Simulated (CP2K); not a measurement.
# SiICl3 (SMILES Cl[Si](Cl)(Cl)I) at AM1

What is the energy difference between two shapes of SiICl3 at AM1? 

The results are computed with CP2K 2026.2.

5 further runs of the same task are left out: 5 set aside as unsound or not needed.

## 1. The molecule

The species is SiICl3 (5 atoms), meant as a singlet with charge 0. As SMILES, `Cl[Si](Cl)(Cl)I`. Geometry: relaxed at PBE0-D4/def2-TZVP.

Bond lengths: Cl1–Si2 2.027 Å, Si2–Cl3 2.027 Å, Si2–Cl4 2.027 Å, Si2–I5 2.410 Å. Angles: Cl1–Si2–Cl3 108.9°, Cl1–Si2–Cl4 108.9°, Cl1–Si2–I5 110.0°, Cl3–Si2–Cl4 108.9°, Cl3–Si2–I5 110.0°, Cl4–Si2–I5 110.0°.

## 2. Energy and forces at AM1

molecule.inp reads:

```
&FORCE_EVAL
   METHOD QUICKSTEP
   &DFT
      &QS
         METHOD AM1
         EPS_DEFAULT 1.0E-10
         &SE
            &COULOMB
               CUTOFF [angstrom] 50
               RC_RANGE [angstrom] 0
            &END COULOMB
            &EXCHANGE
               CUTOFF [angstrom] 50
               RC_RANGE [angstrom] 0
            &END EXCHANGE
         &END SE
      &END QS
      &POISSON
         PERIODIC NONE
         POISSON_SOLVER ANALYTIC
      &END POISSON
      &SCF
         SCF_GUESS ATOMIC
         EPS_SCF 1.0E-07
         MAX_SCF 150
         ADDED_MOS 2
         &DIAGONALIZATION
            ALGORITHM STANDARD
         &END DIAGONALIZATION
         &MIXING
            METHOD DIRECT_P_MIXING
            ALPHA 0.4
         &END MIXING
      &END SCF
      &PRINT
         &MOMENTS
            PERIODIC F
            REFERENCE COM
            MAX_MOMENT 1
         &END MOMENTS
         &MO ON
            ENERGIES T
            OCCUPATION_NUMBERS T
            NDIGITS 6
            &EACH
               QS_SCF 0
            &END EACH
            ADD_LAST NUMERIC
         &END MO
         &HIRSHFELD OFF
         &END HIRSHFELD
      &END PRINT
   &END DFT
   &SUBSYS
      &CELL
         ABC 13 13.3 13.2
         PERIODIC NONE
      &END CELL
      &COORD
         Cl     5.417050     5.682200     8.215800
         Si     6.232850     5.959900     6.381000
         Cl     8.009850     4.988000     6.298400
         Cl     4.990150     5.176300     4.984200
         I      6.558450     8.312000     5.969700
      &END COORD
   &END SUBSYS
   &PRINT
      &FORCES ON
      &END FORCES
   &END PRINT
&END FORCE_EVAL

&GLOBAL
   PROJECT molecule
   RUN_TYPE ENERGY_FORCE
   PRINT_LEVEL MEDIUM
&END GLOBAL
```

Command:

```
$ OMP_NUM_THREADS=1 cp2k.psmp -i molecule.inp -o molecule.out
```

Log:

```text
CP2K| version string:                                       CP2K version 2026.2
[...]
 GLOBAL| Method name                                                        CP2K
[...]
 GLOBAL| Run type                                                   ENERGY_FORCE
[...]
                             - Atoms:                                          5
[...]
                             - Spherical basis functions:                     20
[...]
 Number of electrons:                                                         32
[...]
     1 P_Mix/Diag. 0.40E+00    0.0     0.65301069       -54.5735509177 -5.46E+01
[...]
    22 DIIS/Diag.  0.75E-07    0.0     0.00000009       -57.2307207252 -8.53E-14
  *** SCF run converged in    22 steps ***
  Core-core repulsion energy [eV]:                           1852.64592192910936
  Core Hamiltonian energy [eV]:                             -2586.69673588603064
  Two-electron integral energy [eV]:                        -1646.55259216706600
  Electronic energy [eV]:                                   -3409.97303196956409
  Total energy [eV]:                                        -1557.32711004045450
  Atomic reference energy [eV]:                              1552.03945289321109
  Heat of formation [kcal/mol]:                              -121.93628022367444
[...]
 SE_DIPOLE| Moment [Debye]         -0.03098472      -0.22287014       0.03866538
 SE_DIPOLE| Derivative [a.u.]       0.00000000       0.00000000       0.00000000
 ENERGY| Total FORCE_EVAL ( QS ) energy [hartree]            -57.230720725187716
 FORCES| Atomic forces [hartree/bohr]
 FORCES|   Atom     x               y               z               |f|
 FORCES|      1 -2.78127385E-03 -1.34541406E-03  6.19579296E-03   6.92340044E-03
 FORCES|      2 -1.56768032E-03 -1.12775985E-02  1.96206394E-03   1.15538540E-02
 FORCES|      3  5.87293146E-03 -3.66226219E-03 -2.02561977E-04   6.92419812E-03
 FORCES|      4 -4.19802931E-03 -3.02967322E-03 -4.57853021E-03   6.91124510E-03
 FORCES|      5  2.67405203E-03  1.93149479E-02 -3.37676472E-03   1.97893989E-02
 FORCES| Sum     3.88578059E-16 -2.22044605E-16  4.16333634E-16
 FORCES| Total atomic force                                       6.11253147E-16
[...]
```

Run time: 0.22 s. Hardware: 1 thread of Arm Neoverse V2, shared host.

## 3. The distorted shape at the same level

job.inp reads:

```
&GLOBAL
  PROJECT job
  RUN_TYPE ENERGY_FORCE
  PRINT_LEVEL MEDIUM
&END GLOBAL

&FORCE_EVAL
  METHOD QS
  &DFT
    CHARGE 0
    MULTIPLICITY 1
    &QS
      METHOD AM1
      EPS_DEFAULT 1.0E-10
      &SE
        &COULOMB
          CUTOFF [angstrom] 50
          RC_RANGE [angstrom] 0
        &END COULOMB
        &EXCHANGE
          CUTOFF [angstrom] 50
          RC_RANGE [angstrom] 0
        &END EXCHANGE
      &END SE
    &END QS
    &POISSON
      PERIODIC NONE
      POISSON_SOLVER ANALYTIC
    &END POISSON
    &SCF
      SCF_GUESS ATOMIC
      EPS_SCF 1.0E-07
      MAX_SCF 150
      ADDED_MOS 2
      &DIAGONALIZATION
        ALGORITHM STANDARD
      &END DIAGONALIZATION
      &MIXING
        METHOD DIRECT_P_MIXING
        ALPHA 0.4
      &END MIXING
    &END SCF
    &PRINT
      &MOMENTS
        PERIODIC F
        REFERENCE COM
        MAX_MOMENT 1
      &END MOMENTS
      &MO ON
        ENERGIES T
        OCCUPATION_NUMBERS T
        NDIGITS 6
        &EACH
          QS_SCF 0
        &END EACH
        ADD_LAST NUMERIC
      &END MO
      &HIRSHFELD OFF
      &END HIRSHFELD
    &END PRINT
  &END DFT
  &SUBSYS
    &CELL
      ABC [angstrom] 13.1 13.3 13.3
      PERIODIC NONE
    &END CELL
    &COORD
      Cl     5.554224     5.620543     8.287332
      Si     6.315148     6.005398     6.518595
      Cl     8.119356     4.979568     6.414124
      Cl     4.980643     5.159761     5.012668
      I      6.576264     8.320432     6.044627
    &END COORD
  &END SUBSYS
  &PRINT
    &FORCES ON
    &END FORCES
  &END PRINT
&END FORCE_EVAL
```

Command:

```
$ OMP_NUM_THREADS=1 cp2k.psmp -i job.inp > job.out 2>&1
```

Log:

```text
CP2K| version string:                                       CP2K version 2026.2
[...]
 GLOBAL| Method name                                                        CP2K
[...]
 GLOBAL| Run type                                                   ENERGY_FORCE
[...]
                             - Atoms:                                          5
[...]
                             - Spherical basis functions:                     20
[...]
 Number of electrons:                                                         32
[...]
     1 P_Mix/Diag. 0.40E+00    0.0     0.65364597       -54.5982385361 -5.46E+01
[...]
    29 DIIS/Diag.  0.47E-07    0.0     0.00000009       -57.2254351119 -2.84E-14
  *** SCF run converged in    29 steps ***
  Core-core repulsion energy [eV]:                           1831.83406195982548
  Core Hamiltonian energy [eV]:                             -2585.24519030676265
  Two-electron integral energy [eV]:                        -1607.54430568228713
  Electronic energy [eV]:                                   -3389.01734314790656
  Total energy [eV]:                                        -1557.18328118808085
  Atomic reference energy [eV]:                              1552.03945289321109
  Heat of formation [kcal/mol]:                              -118.61950783111783
[...]
 SE_DIPOLE| Moment [Debye]         -0.19166486      -0.83512304      -0.66266422
 SE_DIPOLE| Derivative [a.u.]       0.00000000       0.00000000       0.00000000
 ENERGY| Total FORCE_EVAL ( QS ) energy [hartree]            -57.225435111889567
 FORCES| Atomic forces [hartree/bohr]
 FORCES|   Atom     x               y               z               |f|
 FORCES|      1 -1.01382345E-02 -3.19150663E-03  1.95524144E-02   2.22545821E-02
 FORCES|      2 -1.52967491E-03 -3.02604107E-02 -2.55902812E-02   3.96597384E-02
 FORCES|      3 -3.84118943E-03  2.65239231E-03 -2.24948264E-03   5.18170757E-03
 FORCES|      4  1.23626723E-02  6.63336317E-03  1.30774623E-02   1.91796036E-02
 FORCES|      5  3.14642657E-03  2.41661619E-02 -4.79011296E-03   2.48364362E-02
 FORCES| Sum     2.08166817E-16 -2.22044605E-16  7.49400542E-16
 FORCES| Total atomic force                                       8.08850049E-16
[...]
```

Wall time 0.24 s (1 thread of Arm Neoverse V2, shared host).

## 4. Outcome

At AM1:

| quantity | value |
| --- | --- |
| first shape: total energy | -57.23072 Eh |
| first shape: dipole moment | 0.23 D |
| first shape: HOMO energy | -11.30 eV |
| first shape: LUMO energy | -2.53 eV |
| first shape: HOMO–LUMO gap | 8.78 eV |
| first shape: heat of formation at this unrelaxed shape | -121.9 kcal/mol |
| first shape: largest force on an atom | 1.018 eV/Å |
| distorted shape: total energy | -57.22544 Eh |
| distorted shape: dipole moment | 1.08 D |
| distorted shape: HOMO energy | -11.45 eV |
| distorted shape: LUMO energy | -2.61 eV |
| distorted shape: HOMO–LUMO gap | 8.84 eV |
| distorted shape: heat of formation at this unrelaxed shape | -118.6 kcal/mol |
| distorted shape: largest force on an atom | 2.039 eV/Å |
| energy change with the atoms displaced | 0.144 eV |

What this shows: With the atoms displaced the energy rises by 0.14 eV (13.9 kJ/mol). The first shape isn't relaxed at this level, so the change isn't measured from a minimum. The largest force (first shape) is 1.02 eV/Å: the shape isn't a stationary point for this species at this level.
